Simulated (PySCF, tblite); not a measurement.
# FeNO3−: changes of charge, part 3 of 3

tblite 0.8.0 and PySCF 2.14.0. Atoms count from 0.

### 17 Single point (FeNO₃−): M06-L/ma-def2-SVP

Geometry: BP86-D3(BJ)/ma-def2-SVP, that of another charge or spin state.

The job: settings as JSON, then the geometry in Å.

```
{"job": {"kind": "sp", "xc": "M06-L", "basis": "ma-def2-SVP", "grid": 3}, "charge": -1, "multiplicity": 1}
Fe     0.029113     0.035115    -0.020972
O     -0.122720    -0.260655     1.588917
O      1.566433     0.084678    -0.485632
O     -0.739812     1.374395    -0.468908
N     -0.687747    -1.232550    -0.681486
```

The log of the run:

```text
coarse grid: 28112 points
cycle   1  E = -1533.0032372167  dE =  9.658e+00  |g| = 5.420e+00  |ddm| = 6.031e+00
cycle   2  E = -1507.6660884399  dE =  2.534e+01  |g| = 9.965e+00  |ddm| = 2.073e+02
cycle   3  E = -1531.2395766619  dE = -2.357e+01  |g| = 6.407e+00  |ddm| = 1.995e+02
cycle   4  E = -1533.3755090073  dE = -2.136e+00  |g| = 5.871e+00  |ddm| = 1.023e+01
cycle   5  E = -1537.7978045598  dE = -4.422e+00  |g| = 5.050e+00  |ddm| = 6.954e+00
cycle   6  E = -1537.9119316719  dE = -1.141e-01  |g| = 5.130e+00  |ddm| = 5.992e+00
cycle   7  E = -1542.5503453730  dE = -4.638e+00  |g| = 2.502e+00  |ddm| = 3.337e+00
cycle   8  E = -1537.3284827420  dE =  5.222e+00  |g| = 5.600e+00  |ddm| = 3.281e+00
cycle   9  E = -1541.0865944831  dE = -3.758e+00  |g| = 3.927e+00  |ddm| = 2.773e+00
cycle  10  E = -1535.4091941824  dE =  5.677e+00  |g| = 5.114e+00  |ddm| = 5.664e+00
cycle  11  E = -1538.2676403873  dE = -2.858e+00  |g| = 5.239e+00  |ddm| = 7.673e+00
...
cycle 159  E = -1543.6347868598  dE = -4.985e-09  |g| = 1.504e-04  |ddm| = 1.151e-04
cycle 160  E = -1543.6347868637  dE = -3.902e-09  |g| = 1.310e-04  |ddm| = 9.731e-05
cycle 161  E = -1543.6347868666  dE = -2.837e-09  |g| = 1.169e-04  |ddm| = 8.231e-05
cycle 162  E = -1543.6347868687  dE = -2.159e-09  |g| = 1.032e-04  |ddm| = 6.933e-05
cycle 163  E = -1543.6347868700  dE = -1.283e-09  |g| = 9.905e-05  |ddm| = 6.063e-05
cycle 164  E = -1543.6347864945  dE =  3.756e-07  |g| = 1.438e-03  |ddm| = 1.065e-03
cycle 165  E = -1543.6347135545  dE =  7.294e-05  |g| = 2.077e-02  |ddm| = 1.286e-02
cycle 166  E = -1543.6347864087  dE = -7.285e-05  |g| = 1.508e-03  |ddm| = 1.153e-02
cycle 167  E = -1543.6347868745  dE = -4.658e-07  |g| = 3.039e-05  |ddm| = 1.061e-03
cycle 168  E = -1543.6347868742  dE =  3.502e-10  |g| = 4.961e-05  |ddm| = 5.850e-05
converged SCF energy = -1543.6347868742
```

It took 1.7 min on 1 thread of Intel Xeon Platinum 8375C at 2.90GHz, shared host; peak memory 0.46 GiB.

### 18 Single point (FeNO₃ radical): M06-L/ma-def2-SVP

Geometry: BP86-D3(BJ)/ma-def2-SVP.

The job: settings as JSON, then the geometry in Å.

```
{"job": {"kind": "sp", "xc": "M06-L", "basis": "ma-def2-SVP", "grid": 3}, "charge": 0, "multiplicity": 2}
Fe     0.029113     0.035115    -0.020972
O     -0.122720    -0.260655     1.588917
O      1.566433     0.084678    -0.485632
O     -0.739812     1.374395    -0.468908
N     -0.687747    -1.232550    -0.681486
```

The log of the run:

```text
final grid: 77056 points
cycle   1  E = -1543.4718981152  dE =  2.076e-03  |g| = 7.696e-02  |ddm| = 5.940e-02
cycle   2  E = -1543.2947963706  dE =  1.771e-01  |g| = 6.819e-01  |ddm| = 5.469e-01
cycle   3  E = -1543.4719783909  dE = -1.772e-01  |g| = 6.776e-02  |ddm| = 5.056e-01
cycle   4  E = -1543.4734295114  dE = -1.451e-03  |g| = 3.682e-02  |ddm| = 6.923e-02
cycle   5  E = -1543.4733007424  dE =  1.288e-04  |g| = 4.578e-02  |ddm| = 4.168e-02
cycle   6  E = -1543.4739785371  dE = -6.778e-04  |g| = 8.196e-03  |ddm| = 3.126e-02
cycle   7  E = -1543.4740019528  dE = -2.342e-05  |g| = 4.815e-03  |ddm| = 5.596e-03
cycle   8  E = -1543.4740157763  dE = -1.382e-05  |g| = 1.514e-03  |ddm| = 6.729e-03
cycle   9  E = -1543.4740204642  dE = -4.688e-06  |g| = 1.680e-03  |ddm| = 6.729e-03
cycle  10  E = -1543.4740239691  dE = -3.505e-06  |g| = 1.758e-03  |ddm| = 4.786e-03
cycle  11  E = -1543.4740110616  dE =  1.291e-05  |g| = 2.080e-03  |ddm| = 1.665e-02
cycle  12  E = -1543.4739593543  dE =  5.171e-05  |g| = 4.704e-03  |ddm| = 7.650e-02
cycle  13  E = -1543.4739356602  dE =  2.369e-05  |g| = 6.011e-03  |ddm| = 5.037e-02
cycle  14  E = -1543.4739916355  dE = -5.598e-05  |g| = 4.206e-03  |ddm| = 1.095e-01
cycle  15  E = -1543.4739480314  dE =  4.360e-05  |g| = 9.176e-04  |ddm| = 1.186e-01
cycle  16  E = -1543.4739297776  dE =  1.825e-05  |g| = 6.648e-03  |ddm| = 4.118e-02
cycle  17  E = -1543.4739469520  dE = -1.717e-05  |g| = 5.197e-04  |ddm| = 2.975e-02
cycle  18  E = -1543.4739431639  dE =  3.788e-06  |g| = 2.993e-03  |ddm| = 2.254e-02
cycle  19  E = -1543.4739461981  dE = -3.034e-06  |g| = 1.047e-03  |ddm| = 1.427e-02
cycle  20  E = -1543.4739465359  dE = -3.378e-07  |g| = 3.425e-04  |ddm| = 7.226e-03
cycle  21  E = -1543.4739465451  dE = -9.225e-09  |g| = 3.042e-04  |ddm| = 3.448e-03
cycle  22  E = -1543.4739465601  dE = -1.498e-08  |g| = 2.649e-04  |ddm| = 1.826e-03
cycle  23  E = -1543.4739465918  dE = -3.169e-08  |g| = 2.037e-05  |ddm| = 6.582e-04
cycle  24  E = -1543.4739465954  dE = -3.670e-09  |g| = 3.799e-05  |ddm| = 4.252e-04
converged SCF energy = -1543.4739465954
```

Wall time 7.6 min (1 thread of Intel Xeon Platinum 8375C at 2.90GHz, shared host); peak memory 0.93 GiB.

### 19 Single point (FeNO3−): M06-L/ma-def2-SVP in acetonitrile

Geometry: BP86-D3(BJ)/ma-def2-SVP.

The job: settings as JSON, then the geometry in Å.

```
{"job": {"kind": "sp", "xc": "M06-L", "basis": "ma-def2-SVP", "grid": 3, "solvent": "acetonitrile"}, "charge": -1, "multiplicity": 1}
Fe     0.002573    -0.002190    -0.008361
O     -0.071538    -0.189888     1.621128
O      1.566783     0.081297    -0.499604
O     -0.802985     1.356676    -0.456234
N     -0.677078    -1.240940    -0.692476
```

The log of the run:

```text
final grid: 77056 points
cycle   1  E = -1543.7162290887  dE =  9.034e-03  |g| = 2.139e-01  |ddm| = 2.357e-01
cycle   2  E = -1543.1523445428  dE =  5.639e-01  |g| = 1.672e+00  |ddm| = 1.294e+00
cycle   3  E = -1543.7034298425  dE = -5.511e-01  |g| = 3.747e-01  |ddm| = 1.119e+00
cycle   4  E = -1543.7249143556  dE = -2.148e-02  |g| = 5.637e-02  |ddm| = 2.504e-01
cycle   5  E = -1543.7256385997  dE = -7.242e-04  |g| = 1.445e-02  |ddm| = 4.792e-02
cycle   6  E = -1543.7256613393  dE = -2.274e-05  |g| = 7.465e-03  |ddm| = 1.257e-02
cycle   7  E = -1543.7256636693  dE = -2.330e-06  |g| = 6.576e-03  |ddm| = 6.639e-03
cycle   8  E = -1543.7256726163  dE = -8.947e-06  |g| = 1.362e-03  |ddm| = 4.402e-03
cycle   9  E = -1543.7256729744  dE = -3.581e-07  |g| = 1.082e-04  |ddm| = 9.326e-04
cycle  10  E = -1543.7256729540  dE =  2.043e-08  |g| = 3.153e-04  |ddm| = 3.218e-04
cycle  11  E = -1543.7256729766  dE = -2.266e-08  |g| = 1.021e-05  |ddm| = 2.507e-04
cycle  12  E = -1543.7256729766  dE =  1.637e-11  |g| = 1.106e-06  |ddm| = 9.025e-06
converged SCF energy = -1543.7256729766
```

Wall time 6.5 s (1 thread of Intel Xeon Platinum 8375C at 2.90GHz, shared host); peak memory 0.52 GiB.

### 20 Single point (FeNO₃ radical): M06-L/ma-def2-SVP in acetonitrile

Geometry: BP86-D3(BJ)/ma-def2-SVP.

The job: settings as JSON, then the geometry in Å.

```
{"job": {"kind": "sp", "xc": "M06-L", "basis": "ma-def2-SVP", "grid": 3, "solvent": "acetonitrile"}, "charge": 0, "multiplicity": 2}
Fe     0.029113     0.035115    -0.020972
O     -0.122720    -0.260655     1.588917
O      1.566433     0.084678    -0.485632
O     -0.739812     1.374395    -0.468908
N     -0.687747    -1.232550    -0.681486
```

The log of the run:

```text
final grid: 77056 points
cycle   1  E = -1543.4690325077  dE =  7.712e-03  |g| = 1.351e-01  |ddm| = 1.740e-01
cycle   2  E = -1542.3170730733  dE =  1.152e+00  |g| = 1.742e+00  |ddm| = 1.324e+00
cycle   3  E = -1543.4338360945  dE = -1.117e+00  |g| = 2.993e-01  |ddm| = 1.238e+00
cycle   4  E = -1543.4675566133  dE = -3.372e-02  |g| = 1.536e-01  |ddm| = 3.331e-01
cycle   5  E = -1543.4714727593  dE = -3.916e-03  |g| = 1.184e-01  |ddm| = 1.928e-01
cycle   6  E = -1543.4761291129  dE = -4.656e-03  |g| = 5.332e-02  |ddm| = 1.013e-01
cycle   7  E = -1543.4771626656  dE = -1.034e-03  |g| = 1.455e-02  |ddm| = 4.116e-02
cycle   8  E = -1543.4772237628  dE = -6.110e-05  |g| = 1.936e-03  |ddm| = 9.034e-03
cycle   9  E = -1543.4772258821  dE = -2.119e-06  |g| = 1.157e-03  |ddm| = 2.935e-03
cycle  10  E = -1543.4772272205  dE = -1.338e-06  |g| = 9.622e-04  |ddm| = 2.962e-03
cycle  11  E = -1543.4772283293  dE = -1.109e-06  |g| = 2.401e-04  |ddm| = 4.879e-03
cycle  12  E = -1543.4772283835  dE = -5.425e-08  |g| = 1.102e-04  |ddm| = 7.437e-04
cycle  13  E = -1543.4772284123  dE = -2.877e-08  |g| = 8.103e-05  |ddm| = 5.859e-04
cycle  14  E = -1543.4772284268  dE = -1.451e-08  |g| = 7.208e-05  |ddm| = 3.336e-04
cycle  15  E = -1543.4772284401  dE = -1.328e-08  |g| = 5.808e-05  |ddm| = 3.364e-04
cycle  16  E = -1543.4772284595  dE = -1.939e-08  |g| = 5.070e-05  |ddm| = 4.840e-04
cycle  17  E = -1543.4772284652  dE = -5.726e-09  |g| = 5.186e-05  |ddm| = 1.448e-04
converged SCF energy = -1543.4772284652
```

Wall time 19 s (1 thread of Intel Xeon Platinum 8375C at 2.90GHz, shared host); peak memory 0.52 GiB.

### 21 Changes of charge: M06-L/ma-def2-SVP

This step combines the energies above: geometries from BP86-D3(BJ)/ma-def2-SVP, zero-point and thermal terms from GFN2-xTB.

The job: settings as JSON, then the geometry in Å.

```
{"job": {"kind": "rx", "dirs": [1], "deep": 3, "geom": {"xc": "BP86", "basis": "ma-def2-SVP", "d3": "d3bj", "grid": 1}, "level": {"xc": "M06-L", "basis": "ma-def2-SVP", "grid": 3, "solvents": ["acetonitrile"]}}, "charge": -1, "multiplicity": 1}
Fe     0.002573    -0.002190    -0.008361
O     -0.071538    -0.189888     1.621128
O      1.566783     0.081297    -0.499604
O     -0.802985     1.356676    -0.456234
N     -0.677078    -1.240940    -0.692476
```

Output (the driver's rows laid out field by field):

```text
ionisation and electron attachment, M06-L/ma-def2-SVP // BP86-D3(BJ)/ma-def2-SVP

row 1
  change                  oxidation
  charge                  0
  multiplicity            2
  vertical_ev             4.479
  vertical_s2             1.326
  formula                 FeNO3
  kept                    yes
  pieces                  1
  point_group             Cs
  adiabatic_electronic_ev 4.477
  adiabatic_ev            4.4705
  free_energy_ev          4.4203
  s2                      1.381
  bonds_moved             0 2 1.642 1.607; 0 3 1.642 1.608; 0 4 1.57 1.599
  spin_on                 4 N 1.323; 2 O 0.785; 0 Fe -0.618; 1 O -0.259
  charge_moved            2 O 0.308; 4 N 0.272; 3 O 0.206; 1 O 0.201
  vertical_back_ev        4.3767
  relaxation_parent_ev    0.1003
  relaxation_ion_ev       0.002
  reorganisation_ev       0.1023
  solution                solvent acetonitrile, absolute_potential_v 6.7038, solvation_parent_kj -228.94, solvation_ion_kj -8.62
```

Wall time 18 min (1 thread of Intel Xeon Platinum 8375C at 2.90GHz, shared host); peak memory 0.51 GiB.

Energy taken up on oxidation, or given off on reduction (eV; adiabatic with zero-point energy):

```
                    change  product  vertical  adiabatic  free energy  reorganisation  ⟨S²⟩
oxidation (multiplicity 2)    FeNO3      4.48       4.47         4.42            0.10  1.38
```

On oxidation to multiplicity 2 charge changes most on O2 (+0.31 e), N4 (+0.27 e), O3 (+0.21 e); the spin sits on N4 (1.32), O2 (0.79), Fe0 (-0.62); the bond Fe0–O2 goes from 1.642 to 1.607 Å; the absolute potential is 6.70 V in acetonitrile.

### 22 Outcome

This closing draws on all 3 parts.

| quantity | value |
| --- | --- |
| strongest single infrared mode (GFN2-xTB) | 996 cm⁻¹, 313 km/mol |
| zero-point energy (GFN2-xTB) | 8.9 kcal/mol |
| point group | C3v |
| rotational constants (main isotopes) | 4.78, 4.77, 4.36 GHz |
| energy to remove an electron (B3LYP-D3(BJ)/ma-def2-SVP) | vertical 4.46 eV, adiabatic 4.48 eV |
| energy to remove an electron (M06-L/ma-def2-SVP) | vertical 4.48 eV, adiabatic 4.47 eV |

**Reading.** No mode is imaginary among the 9: a minimum at this level. GFN2-xTB is a fitted tight-binding method: band positions and strengths are rough. Its intensities can rank the bands wrongly. Over 9 steps the energy fell by 1.194 eV; of the close pairs, Fe0–O3 changed most, 1.517 to 1.642 Å (BP86/ma-def2-SVP). No frequency check was run at this level, so the end point may be a saddle. In steps 6, 11, 13, 16, 18, 20 the state is spin-contaminated. At B3LYP-D3(BJ)/ma-def2-SVP, relaxation with the zero-point term after oxidation moves the energy taken up from 4.46 eV (vertical) to 4.48 eV (adiabatic, with zero-point energy). The adiabatic ionisation energy lies above the vertical one, which can't hold at one level: the geometries come from another level, or the ion was relaxed in another state. The driver flags rows whose values are rough: a relaxed structure above the vertical one (oxidation).
